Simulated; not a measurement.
**KV2O3: from a guess to a relaxed structure**

Computed with an electronic-structure code (DFT PBE, scalar-relativistic, plane waves, PAW, unless a step's input says otherwise).

### Step 1. The starting structure

It takes space group P6/mmm (No. 191, hexagonal). Conventional cell: a = 5.621 Å, b = 5.621 Å, c = 2.933 Å, α = 90.00°, β = 90.00°, γ = 120.00°. K (site symmetry 6/mmm) has 2 K at 2.93 Å and 12 O at 3.17 Å and 6 V at 3.25 Å as nearest neighbours. Around V (site symmetry -6m2) lie 6 O at 2.19 Å. Around O (site symmetry mmm) lie 4 V at 2.19 Å and 4 K at 3.17 Å.

Structure file:

```
CELL_PARAMETERS angstrom
5.62084 0.00000 0.00000
-2.81042 4.86779 0.00000
0.00000 0.00000 2.93297
ATOMIC_POSITIONS crystal
K 0.00000 0.00000 0.50000
V 0.33333 0.66667 0.50000
V 0.66667 0.33333 0.50000
O 0.50000 0.50000 0.00000
O 0.00000 0.50000 0.00000
O 0.50000 0.00000 0.00000
```

Recipe of the guess: 4-, 6-connected net, the two elements on its two kinds of vertex, guests in its cages (P6/mmm, No. 191). Lengths come from tabulated atomic sizes and are only a guess.

### Step 2. A first look at the guess

The input, input.yaml:

```yaml
crystal:
  lattice:
    - [5.6208444, 0.0, 0.0]
    - [-2.8104222, 4.86779404, 0.0]
    - [0.0, 0.0, 2.93296665]
  atoms:
    - { symbol: K, position: [0.0, 0.0, 0.5] }
    - { symbol: V, position: [0.33333333, 0.66666667, 0.5], spin: 2.0 }
    - { symbol: V, position: [0.66666667, 0.33333333, 0.5], spin: 2.0 }
    - { symbol: O, position: [0.5, 0.5, 0.0] }
    - { symbol: O, position: [0.0, 0.5, 0.0] }
    - { symbol: O, position: [0.5, 0.0, 0.0] }
basis:
  ecutwfc: 420
kpoints:
  mp_grid: { grid: [6, 6, 6] }
hamiltonian:
  xc: pbe
scf:
  occupations: { method: gaussian, width: 0.1 }
  lower_state_search: "off"
output:
  forces: true
  stress: true
  eigenvalues: true
  populations: true
magnetization:
  spin_polarized: true
```

On the command line:

```bash
$ dft run input.yaml --threads 1 --pin off --max-ram 2560MiB --backend cpu --events-out ev --progress --plain --runs-dir out
```

Q: Estimate wall time and peak memory on 1 thread of Arm Neoverse V2, shared host.

About 13 s, with a peak of 0.41 GiB.
